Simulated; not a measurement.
# Ti: one candidate structure

Aim: relax Ti from this start, iodine type (Cmce, No. 64), and see where it ends.

Program: an electronic-structure code. Level of theory: DFT PBEsol, scalar-relativistic, plane waves, PAW. These are calculated values, not measurements.

## 1. The starting structure

It takes space group Cmce (No. 64, orthorhombic). The conventional cell has a = 5.433 Å, b = 3.591 Å, c = 7.323 Å, α = 90.00°, β = 90.00°, γ = 90.00°. Around Ti (site symmetry m) lie 1 Ti at 2.02 Å.

As a file:

```cif
data_structure
_symmetry_space_group_name_H-M 'P 1'
_symmetry_Int_Tables_number 1
_cell_length_a 3.2559
_cell_length_b 3.2559
_cell_length_c 7.3233
_cell_angle_alpha 90.000
_cell_angle_beta 90.000
_cell_angle_gamma 66.923
_cell_volume 71.42
loop_
_atom_site_label
_atom_site_type_symbol
_atom_site_fract_x
_atom_site_fract_y
_atom_site_fract_z
_atom_site_occupancy
Ti1 Ti 0.85000 0.15000 0.11700 1
Ti2 Ti 0.65000 0.35000 0.61700 1
Ti3 Ti 0.15000 0.85000 0.88300 1
Ti4 Ti 0.35000 0.65000 0.38300 1
```

## 2. Probe: one point at the start

input.yaml

```yaml
crystal:
  lattice:
    - [2.7162839363, -1.795255889, 0.0]
    - [2.7162839363, 1.795255889, 0.0]
    - [0.0, 0.0, 7.323296181]
  atoms:
    - { symbol: Ti, position: [0.85, 0.15, 0.117] }
    - { symbol: Ti, position: [0.65, 0.35, 0.617] }
    - { symbol: Ti, position: [0.15, 0.85, 0.883] }
    - { symbol: Ti, position: [0.35, 0.65, 0.383] }
basis:
  ecutwfc: 420
kpoints:
  mp_grid: { grid: [6, 6, 4] }
hamiltonian:
  xc: pbesol
scf:
  occupations: { method: gaussian, width: 0.1 }
  lower_state_search: "off"
output:
  forces: true
  stress: true
  eigenvalues: true
```

The program printed (excerpt; [...] marks lines left out):

```text
[...]
SCF converged after 7 iterations
Free energy (F): -9893.335726 eV
[...]
E sigma→0 (E₀):  -9893.322093 eV
Entropy (-TS):   -0.027266 eV (-6.816 meV/atom)
Fermi energy:    12.277852 eV
[...]
--- Forces (eV/Å), atoms counted from 1 ---
  atom   1  Ti     0.00000000     1.71479319     1.22550355
  atom   2  Ti     0.00000000    -1.71479319     1.22550355
  atom   3  Ti     0.00000000    -1.71479319    -1.22550355
  atom   4  Ti     0.00000000     1.71479319    -1.22550355
[...]
--- Stress (GPa, compression-positive) ---
      -18.462693       0.000000       0.000000
        0.000000      -3.427611       0.000000
        0.000000       0.000000       9.260258
  P = ⅓ Tr σ = -4.2100 GPa (-42.100 kbar)
--- Band table (eV; the first three rows and the last of 39) ---
[...]
```

Wall time 4.1 s (1 thread of an Arm CPU, shared host); peak memory 0.35 GiB.

Read-out: pressure -4.2 GPa, largest force 2.11 eV/Å, gap on this mesh none (metal). With stress or forces this large, a rough relaxation on a coarse mesh goes ahead of the careful one.

## 3. A loose first relaxation

Edit input.yaml of step 2 so:

```diff
@@ -23 +23,6 @@
   eigenvalues: true
+relax:
+  adjacent_minimum: "off"
+  f_tol: 0.04
+  max_steps: 70
+  cell: { stress_tol: 0.4 }
```

The program printed:

```text
Warning: RAYON_NUM_THREADS=1 ignored (pool sized by the plan → 1); use --threads N
Engine: dft, aarch64-unknown-linux-gnu
Pseudopotentials: kind: paw
Pseudopotential: Ti, paw, valence charge 12, recommended cutoff 420 eV (normal), Ti.paw
Functional definition: PBEsol
  exchange = pbesol_x
  correlation = pbesol_c
Crystal: 4 atoms, lattice volume = 71.423 Å³
Basis set: ecut = 420 eV, 1393 PW (Γ), exchange–correlation on 48×48×100 points (8 copies of the dense FFT grid, shifted against one another)
Bands: 29, of which v1, the nominal top of the filled ones, is band 24 counted from 1 (23 counted from 0)
Symmetry: 8 space group operations
Space group: Cmce (ITA 64), of the structure as read, at distance tolerance 4.1e-5 Å
k-points: 39 of 144
Non-local potential: Ti, projectors of the file, l = 0: 3, l = 1: 2, l = 2: 3, l = 3: 1
PAW form: soft (Blöchl's): semilocal exchange-correlation on the pseudo side does not see the compensation charge
PAW frozen core: Ti, regenerated for the run's functional, and the local potential with it (the file was generated under x = pbe(κ = 0.804, μ = 0.2195149727645171), c = pbe(β = 0.06672455060314922))
PAW one-centre angular grid: Ti, 590 points (default); XC on 64 Gauss nodes
Initial density: superposition of atomic densities (neutral atoms: chi_scale 0, normalization atom), corrected by the library's trained network
Initial wavefunctions: pseudopotential atomic-orbital guess
Functional: x = pbesol(κ = 0.804, μ = 0.12345679012345678), c = pbesol(β = 0.046)
SCF iter   1: F=—  HF=-9893.397509 eV  |F-HF|=—  |Δ(HF+E_count)|=         —  Δρ=1.71e-2  dr2=1.73e-1  ethr=1.77e-3  ⟨swp⟩=4.4  Hψ=4511  notcnv=0
preconditioner: auto → Kerker (q_TF=auto, 2.553 Å⁻¹)  [metal: Δε(μ)=0.009 eV  Ē_g=2.611 eV  σ=0.100 eV  W_gap=0.05  n_scr=22 (ndim 8)  ℏωp=17.6 eV  f_vac=0.000  D(μ)=5.54/eV (n_scr^D=56)]
SCF iter   2: F=—  HF=-9893.347553 eV  |F-HF|=—  |Δ(HF+E_count)|=   5.00e-2  Δρ=6.75e-3  dr2=3.43e-2  ethr=3.61e-4  ⟨swp⟩=2.3  Hψ=1998  notcnv=0  defer=8
SCF iter   3: F=—  HF=-9893.336543 eV  |F-HF|=—  |Δ(HF+E_count)|=   1.10e-2  Δρ=1.61e-3  dr2=2.76e-3  ethr=7.14e-5  ⟨swp⟩=2.1  Hψ=1513  notcnv=0  defer=8
SCF iter   4: F=—  HF=-9893.335741 eV  |F-HF|=—  |Δ(HF+E_count)|=   8.02e-4  Δρ=2.62e-4  dr2=5.41e-5  ethr=5.75e-6  ⟨swp⟩=2.2  Hψ=1542  notcnv=0  defer=8
SCF iter   5: F=—  HF=-9893.335727 eV  |F-HF|=—  |Δ(HF+E_count)|=   1.37e-5  Δρ=7.02e-5  dr2=3.47e-6  ethr=1.13e-7  ⟨swp⟩=2.0  Hψ=1469  notcnv=0  defer=8
SCF iter   6: F=—  HF=-9893.335726 eV  |F-HF|=—  |Δ(HF+E_count)|=   6.53e-7  Δρ=1.83e-5  dr2=2.34e-7  ethr=7.22e-9  ⟨swp⟩=2.6  Hψ=1974  notcnv=0  defer=8
SCF iter   7: F=-9893.335726 eV  HF=-9893.335726 eV  |F-HF|=4.96e-9  |Δ(HF+E_count)|=   4.86e-8  Δρ=3.65e-6  dr2=8.74e-9  ethr=2.08e-10  ⟨swp⟩=6.1  Hψ=4200  notcnv=0
SCF 1 converged in 7 iterations: F = -9893.335726 eV  dr2 = 8.74e-9
relax step   1: F+E_penalty+E_count = -9893.33572637 eV  Δ(F+E_penalty+E_count) = +0.000e0 eV  max|allowed force component| = 1.715e0 eV/Å  Δτ_max = 0.0000 Å  P = -4.210 GPa  Ω = 71.423 Å³  (7 SCF iters, dr2 threshold 1.00e-7 eV, accepted)
Crystal: 4 atoms, lattice volume = 66.857 Å³
Basis set: ecut = 420 eV, 1293 PW (Γ), exchange–correlation on 48×48×100 points (8 copies of the dense FFT grid, shifted against one another)
Initial density: handed on by an earlier stage of this run
Initial wavefunctions: those handed on with the density
iter 1 solved again at ethr=5.72e-4 eV; its pass at ethr=3.10e-3 eV (dr2=2.74e-1 eV) is discarded
SCF iter   1: F=—  HF=-9894.264271 eV  |F-HF|=—  |Δ(HF+E_count)|=         —  Δρ=2.05e-2  dr2=2.79e-1  ethr=5.72e-4  ⟨swp⟩=1.0  Hψ=6663  notcnv=0
preconditioner: auto → Kerker (q_TF=auto, 2.582 Å⁻¹)  [metal: Δε(μ)=0.062 eV  Ē_g=2.677 eV  σ=0.100 eV  W_gap=0.33  n_scr=24 (ndim 8)  ℏωp=18.2 eV  f_vac=0.000  D(μ)=4.22/eV (n_scr^D=44)]
SCF iter   2: F=—  HF=-9894.195144 eV  |F-HF|=—  |Δ(HF+E_count)|=   6.91e-2  Δρ=8.26e-3  dr2=4.84e-2  ethr=5.72e-4  ⟨swp⟩=2.0  Hψ=1547  notcnv=0
SCF iter   3: F=—  HF=-9894.182363 eV  |F-HF|=—  |Δ(HF+E_count)|=   1.28e-2  Δρ=1.85e-3  dr2=1.64e-3  ethr=1.01e-4  ⟨swp⟩=2.0  Hψ=1404  notcnv=0
SCF iter   4: F=—  HF=-9894.182220 eV  |F-HF|=—  |Δ(HF+E_count)|=   1.43e-4  Δρ=3.18e-4  dr2=4.29e-5  ethr=3.41e-6  ⟨swp⟩=2.0  Hψ=1434  notcnv=0
SCF iter   5: F=—  HF=-9894.182226 eV  |F-HF|=—  |Δ(HF+E_count)|=   5.38e-6  Δρ=5.54e-5  dr2=1.91e-6  ethr=8.94e-8  ⟨swp⟩=2.3  Hψ=1912  notcnv=0
SCF iter   6: F=-9894.182225 eV  HF=-9894.182225 eV  |F-HF|=4.83e-8  |Δ(HF+E_count)|=   1.29e-7  Δρ=1.30e-5  dr2=1.00e-7  ethr=8.33e-10  ⟨swp⟩=7.1  Hψ=5473  notcnv=0
SCF 2 converged in 6 iterations: F = -9894.182225 eV  dr2 = 1.00e-7
relax step   2: F+E_penalty+E_count = -9894.18222537 eV  Δ(F+E_penalty+E_count) = -8.465e-1 eV  max|allowed force component| = 1.219e0 eV/Å  Δτ_max = 0.0857 Å  P = -0.721 GPa  Ω = 66.857 Å³  energy of the carried Pulay correction = +7.452e-4 eV  (6 SCF iters, dr2 threshold 4.00e-7 eV, accepted)
Crystal: 4 atoms, lattice volume = 63.701 Å³
Basis set: ecut = 420 eV, 1233 PW (Γ), exchange–correlation on 48×48×100 points (8 copies of the dense FFT grid, shifted against one another)
iter 1 solved again at ethr=5.14e-4 eV; its pass at ethr=3.10e-3 eV (dr2=2.47e-1 eV) is discarded
SCF iter   1: F=—  HF=-9894.780610 eV  |F-HF|=—  |Δ(HF+E_count)|=         —  Δρ=2.07e-2  dr2=2.52e-1  ethr=5.14e-4  ⟨swp⟩=1.0  Hψ=6906  notcnv=0
preconditioner: auto → Kerker (q_TF=auto, 2.603 Å⁻¹)  [metal: Δε(μ)=0.009 eV  Ē_g=2.670 eV  σ=0.100 eV  W_gap=0.05  n_scr=20 (ndim 8)  ℏωp=18.6 eV  f_vac=0.000  D(μ)=4.46/eV (n_scr^D=48)]
SCF iter   2: F=—  HF=-9894.719405 eV  |F-HF|=—  |Δ(HF+E_count)|=   6.12e-2  Δρ=8.83e-3  dr2=4.98e-2  ethr=5.14e-4  ⟨swp⟩=2.3  Hψ=1497  notcnv=0
SCF iter   3: F=—  HF=-9894.706632 eV  |F-HF|=—  |Δ(HF+E_count)|=   1.28e-2  Δρ=1.81e-3  dr2=1.48e-3  ethr=1.04e-4  ⟨swp⟩=2.0  Hψ=1396  notcnv=0
SCF iter   4: F=—  HF=-9894.706501 eV  |F-HF|=—  |Δ(HF+E_count)|=   1.31e-4  Δρ=2.91e-4  dr2=3.11e-5  ethr=3.08e-6  ⟨swp⟩=2.0  Hψ=1432  notcnv=0
SCF iter   5: F=—  HF=-9894.706496 eV  |F-HF|=—  |Δ(HF+E_count)|=   4.09e-6  Δρ=5.40e-5  dr2=1.40e-6  ethr=6.48e-8  ⟨swp⟩=2.7  Hψ=1984  notcnv=0
SCF iter   6: F=-9894.706496 eV  HF=-9894.706496 eV  |F-HF|=2.68e-8  |Δ(HF+E_count)|=   6.78e-8  Δρ=1.20e-5  dr2=7.38e-8  ethr=8.33e-10  ⟨swp⟩=6.8  Hψ=5508  notcnv=0
SCF 3 converged in 6 iterations: F = -9894.706496 eV  dr2 = 7.38e-8
relax step   3: F+E_penalty+E_count = -9894.70649635 eV  Δ(F+E_penalty+E_count) = -5.243e-1 eV  max|allowed force component| = 5.785e-1 eV/Å  Δτ_max = 0.0902 Å  P = +3.558 GPa  Ω = 63.701 Å³  energy of the carried Pulay correction = +1.290e-3 eV  (6 SCF iters, dr2 threshold 4.00e-7 eV, accepted)
[... from here on, the SCF cycles and remarks between the steps are left out ...]
relax step   4: F+E_penalty+E_count = -9895.00987973 eV  Δ(F+E_penalty+E_count) = -3.034e-1 eV  max|allowed force component| = 3.214e-1 eV/Å  Δτ_max = 0.0752 Å  P = +1.791 GPa  Ω = 65.019 Å³  energy of the carried Pulay correction = +1.059e-3 eV  (6 SCF iters, dr2 threshold 4.00e-7 eV, accepted)
relax step   5: F+E_penalty+E_count = -9895.27500328 eV  Δ(F+E_penalty+E_count) = -2.651e-1 eV  max|allowed force component| = 1.011e-1 eV/Å  Δτ_max = 0.0943 Å  P = +0.815 GPa  Ω = 66.110 Å³  energy of the carried Pulay correction = +8.720e-4 eV  (6 SCF iters, dr2 threshold 4.00e-7 eV, accepted)
relax step   6: F+E_penalty+E_count = -9895.33348841 eV  Δ(F+E_penalty+E_count) = -5.849e-2 eV  max|allowed force component| = 8.998e-2 eV/Å  Δτ_max = 0.0439 Å  P = -0.541 GPa  Ω = 66.845 Å³  energy of the carried Pulay correction = +7.473e-4 eV  (6 SCF iters, dr2 threshold 4.00e-7 eV, accepted)
relax step   7: F+E_penalty+E_count = -9895.34407227 eV  Δ(F+E_penalty+E_count) = -1.058e-2 eV  max|allowed force component| = 4.699e-2 eV/Å  Δτ_max = 0.0057 Å  P = -0.856 GPa  Ω = 66.781 Å³  energy of the carried Pulay correction = +7.581e-4 eV  (6 SCF iters, dr2 threshold 4.00e-7 eV, accepted)
relax step   8: F+E_penalty+E_count = -9895.35907559 eV  Δ(F+E_penalty+E_count) = -1.500e-2 eV  max|allowed force component| = 1.232e-2 eV/Å  Δτ_max = 0.0153 Å  P = -0.052 GPa  Ω = 66.522 Å³  energy of the carried Pulay correction = +8.018e-4 eV  (6 SCF iters, dr2 threshold 4.00e-7 eV, accepted)
relax step   9: F+E_penalty+E_count = -9895.37527579 eV  Δ(F+E_penalty+E_count) = -1.620e-2 eV  max|allowed force component| = 1.238e-2 eV/Å  Δτ_max = 0.0000 Å  P = +0.514 GPa  Ω = 66.522 Å³  stress off target by 7.79e-1 GPa  SCF on the basis re-selected at this cell (its energy is not comparable with the rows above)  (6 SCF iters)
relax step  10: F+E_penalty+E_count = -9895.37764505 eV  Δ(F+E_penalty+E_count) = -2.369e-3 eV  max|allowed force component| = 9.135e-4 eV/Å  Δτ_max = 0.0035 Å  P = -0.211 GPa  Ω = 66.952 Å³  energy of the carried Pulay correction = -2.843e-5 eV  (6 SCF iters, dr2 threshold 4.00e-7 eV, accepted)
relax step  11: F+E_penalty+E_count = -9895.37820863 eV  Δ(F+E_penalty+E_count) = -5.636e-4 eV  max|allowed force component| = 6.617e-4 eV/Å  Δτ_max = 0.0003 Å  P = +0.003 GPa  Ω = 66.826 Å³  energy of the carried Pulay correction = -1.996e-5 eV  (6 SCF iters, dr2 threshold 4.00e-7 eV, accepted)
iter 1 solved again at ethr=3.72e-8 eV; its pass at ethr=3.10e-3 eV (dr2=1.79e-5 eV) is discarded
SCF iter   1: F=—  HF=-9895.378311 eV  |F-HF|=—  |Δ(HF+E_count)|=         —  Δρ=1.03e-4  dr2=1.47e-7  ethr=3.72e-8  ⟨swp⟩=3.0  Hψ=6831  notcnv=0
SCF iter   2: F=—  HF=-9895.378237 eV  |F-HF|=—  |Δ(HF+E_count)|=   7.36e-5  Δρ=5.22e-5  dr2=3.83e-8  ethr=3.06e-10  ⟨swp⟩=1.7  Hψ=1274  notcnv=0
iter 3 did not close the SCF: its close was put off for the readings that it lacked (scf_convergence_deferred on its scf_iter line)
SCF iter   3: F=-9895.378236 eV  HF=-9895.378236 eV  |F-HF|=1.09e-11  |Δ(HF+E_count)|=   5.90e-7  Δρ=3.53e-7  dr2=2.80e-11  ethr=7.97e-11  ⟨swp⟩=1.0  Hψ=1131  notcnv=0
iter 4 did not close the SCF: its close was put off for the readings that it lacked (scf_convergence_deferred on its scf_iter line)
SCF iter   4: F=-9895.378236 eV  HF=-9895.378236 eV  |F-HF|=1.82e-12  |Δ(HF+E_count)|=  2.18e-11  Δρ=1.36e-7  dr2=6.24e-12  ethr=1.00e-12  ⟨swp⟩=1.1  Hψ=1133  notcnv=0
iter 5 did not close the SCF: its close was put off for the readings that it lacked (scf_convergence_deferred on its scf_iter line)
SCF iter   5: F=-9895.378236 eV  HF=-9895.378236 eV  |F-HF|=1.82e-12  |Δ(HF+E_count)|=  5.46e-12  Δρ=3.38e-8  dr2=5.85e-13  ethr=1.00e-12  ⟨swp⟩=1.0  Hψ=1131  notcnv=0
iter 6 did not close the SCF: its close was put off for the readings that it lacked (scf_convergence_deferred on its scf_iter line)
SCF iter   6: F=-9895.378236 eV  HF=-9895.378236 eV  |F-HF|=1.82e-12  |Δ(HF+E_count)|=  1.82e-12  Δρ=8.86e-9  dr2=2.61e-14  ethr=1.00e-12  ⟨swp⟩=1.0  Hψ=1131  notcnv=0
SCF iter   7: F=-9895.378236 eV  HF=-9895.378236 eV  |F-HF|=0.00e0  |Δ(HF+E_count)|=    0.00e0  Δρ=9.46e-10  dr2=4.79e-16  ethr=1.00e-12  ⟨swp⟩=1.0  Hψ=2429  notcnv=0
SCF 12 converged in 7 iterations: F = -9895.378236 eV  dr2 = 4.79e-16
relax step  12: F+E_penalty+E_count = -9895.37823648 eV  Δ(F+E_penalty+E_count) = -2.786e-5 eV  max|allowed force component| = 6.620e-4 eV/Å  Δτ_max = 0.0000 Å  P = +0.005 GPa  Ω = 66.826 Å³  stress off target by 5.58e-2 GPa  SCF on the basis re-selected at this cell (its energy is not comparable with the rows above)  (7 SCF iters)
basis re-selected at this cell: Δ(F+E_penalty+E_count) = -2.786e-5 eV, ΔP = +0.001 GPa vs the last step (what re-selecting the basis moved, of the pressure what is left beyond the Pulay correction that the steps carried, after the strain that the cell walked since its last selection, with what the two solves' SCF thresholds leave and, on support functions, any second-order correction that the steps lacked; it is no measure of the basis error at this ecutwfc). This SCF's stress stands 5.58e-2 GPa from its target on what of the cell is left free (relax.cell.stress_tol is 4.00e-1 GPa) and its largest allowed force component is 6.62e-4 eV/Å (relax.f_tol is 4.00e-2 eV/Å): within both
SCF converged after 7 iterations
Free energy (F): -9895.378236 eV
Harris-Foulkes:  -9895.378236 eV  (|F-HF|=0.00e0)
Internal energy: -9895.340190 eV  (E = F + TS)
E sigma→0 (E₀):  -9895.359213 eV
Entropy (-TS):   -0.038046 eV (-9.512 meV/atom)
Fermi energy:    13.759526 eV
--- Per-component energies (eV) ---
  E_band       = -598.530056
  E_kinetic    = 1092.762989
  E_local      = -3166.705341  (includes V_loc(G=0)·N_el)
  E_nonlocal   = 37.899364
  E_hartree    = 1303.766792
  E_xc         = -387.685299
  E_vxc        = -487.202789  (∫ρ·V_xc dr)
  E_paw        = -4090.444914  (= ΣΔE_a)
  E_vpaw       = -682.818282  (= ΣTr[D̂ρ^β])
  E_aug_tail   = 0.000417  (compensation charges beyond the density's cutoff)
  E_ewald      = -4685.491736
  E_core_change = 0.557537  (= ΣΔE_core)
  E_smearing   = -0.038046  (= −TS)
  E_closure    = 0.000000  (closes the sum)
  Σ components = -9895.378236   (vs F -9895.378236, Δ=0.00e0)
--- Forces (eV/Å), atoms counted from 1 ---
  atom   1  Ti     0.00000000     0.00066204     0.00020314
  atom   2  Ti    -0.00000000    -0.00066204     0.00020314
  atom   3  Ti    -0.00000000    -0.00066204    -0.00020314
  atom   4  Ti     0.00000000     0.00066204    -0.00020314
  max |Σ_I F_I| component: 1.08e-19 eV/Å
--- Stress (GPa, compression-positive) ---
       -0.055795      -0.000000      -0.000000
       -0.000000       0.037286      -0.000000
       -0.000000      -0.000000       0.032239
  P = ⅓ Tr σ = 0.0046 GPa (0.046 kbar)
--- Band table (eV; the first three rows and the last of 39) ---
  k-point 0: bands = ["-42.6222", "-42.5263", "-42.5263", "-42.4298", "-19.2674", "-18.9250", "-18.9249", "-18.8079", "-18.8043", "-18.6754", "-18.6754", "-18.6740", "-18.6740", "-18.5491", "-18.5419", "-18.5410", "7.5965", "9.9242", "9.9243", "11.0288", "11.9403", "13.1134", "13.1137", "14.6195", "14.6598", "14.6837", "14.9252", "14.9256", "15.8847"]
  k-point 1: bands = ["-42.6149", "-42.5631", "-42.4895", "-42.4372", "-19.2424", "-19.0597", "-18.7979", "-18.7945", "-18.7854", "-18.7263", "-18.7241", "-18.6242", "-18.6237", "-18.5790", "-18.5520", "-18.5513", "7.7696", "9.0338", "10.6777", "11.0508", "12.0216", "12.6353", "13.6385", "14.4873", "14.7400", "14.7626", "14.8587", "15.3551", "15.3661"]
  k-point 2: bands = ["-42.5942", "-42.5942", "-42.4581", "-42.4581", "-19.1703", "-19.1703", "-18.7693", "-18.7693", "-18.7663", "-18.7663", "-18.6630", "-18.6630", "-18.5808", "-18.5808", "-18.5805", "-18.5805", "8.2699", "8.2699", "11.0207", "11.0207", "12.2596", "12.2596", "14.1296", "14.1296", "14.9782", "14.9782", "14.9970", "14.9970", "15.3964"]
  k-point 38: bands = ["-42.4264", "-42.4264", "-42.4252", "-42.4252", "-19.1987", "-19.1987", "-19.1979", "-19.1979", "-18.8869", "-18.8869", "-18.8849", "-18.8849", "-18.8243", "-18.8243", "-18.8202", "-18.8202", "11.4983", "11.4983", "11.4991", "11.4991", "12.2853", "12.2853", "12.2960", "12.2960", "15.0312", "15.0312", "15.0619", "15.0619", "16.8168"]
--- Relaxed structure (10 steps of the walk, 10 accepted, 2 SCFs on fresh bases) ---
  F+E_penalty+E_count = -9895.37823648 eV   max|allowed force component| = 6.620e-4 eV/Å   (the final SCF, on the basis selected at the relaxed cell)
  cell:  # Å, volume = 66.8259 Å³
    - [2.027448844497821, -2.0214596343778672, 0.0]
    - [2.027448844497821, 2.0214596343778672, 0.0]
    - [0.0, 0.0, 8.152674710440856]
  atoms:
    - { symbol: Ti, position: [0.7500588508107507, 0.24994114918924926, 0.12499703012103698] }
    - { symbol: Ti, position: [0.7499411491892494, 0.2500588508107507, 0.6249970301210367] }
    - { symbol: Ti, position: [0.24994114918924926, 0.7500588508107507, 0.8750029698789631] }
    - { symbol: Ti, position: [0.2500588508107507, 0.7499411491892494, 0.37500296987896303] }
```

Wall time 55 s (1 thread of an Arm CPU, shared host); peak memory 0.37 GiB.

Step by step:

| step | E - E(step 1) (eV/cell) | largest force component (eV/Å) | pressure (GPa) | volume (Å³) |
| --- | --- | --- | --- | --- |
| 1 | 0.0000 | 1.7148 | -4.21 | 71.42 |
| 2 | -0.8465 | 1.2189 | -0.72 | 66.86 |
| 3 | -1.3708 | 0.5785 | 3.56 | 63.70 |
| 4 | -1.6742 | 0.3214 | 1.79 | 65.02 |
| 5 | -1.9393 | 0.1011 | 0.81 | 66.11 |
| 6 | -1.9978 | 0.0900 | -0.54 | 66.84 |
| 7 | -2.0083 | 0.0470 | -0.86 | 66.78 |
| 8 | -2.0233 | 0.0123 | -0.05 | 66.52 |
| 9 | -2.0395 | 0.0124 | 0.51 | 66.52 |
| 10 | -2.0419 | 0.0009 | -0.21 | 66.95 |
| 11 | -2.0425 | 0.0007 | 0.00 | 66.83 |
| 12 | -2.0425 | 0.0007 | 0.00 | 66.83 |

Step 1 is the start. Steps 9, 12 each repeat the geometry before them on a plane-wave basis chosen anew, so the energy can jump there without any move.

Lengths and angles in the start's conventional setting:

|  | before | after | change |
| --- | --- | --- | --- |
| a (Å) | 5.433 | 4.055 | -25.4 % |
| b (Å) | 3.591 | 4.043 | +12.6 % |
| c (Å) | 7.323 | 8.153 | +11.3 % |
| volume (Å³/atom) | 17.86 | 16.71 | -6.4 % |
| shortest distance (Å) | 2.024 | 2.863 | +41.4 % |
| space group (0.01 Å) | Cmce | Fmmm | changed |

(Part 1 of 2 ends here.)
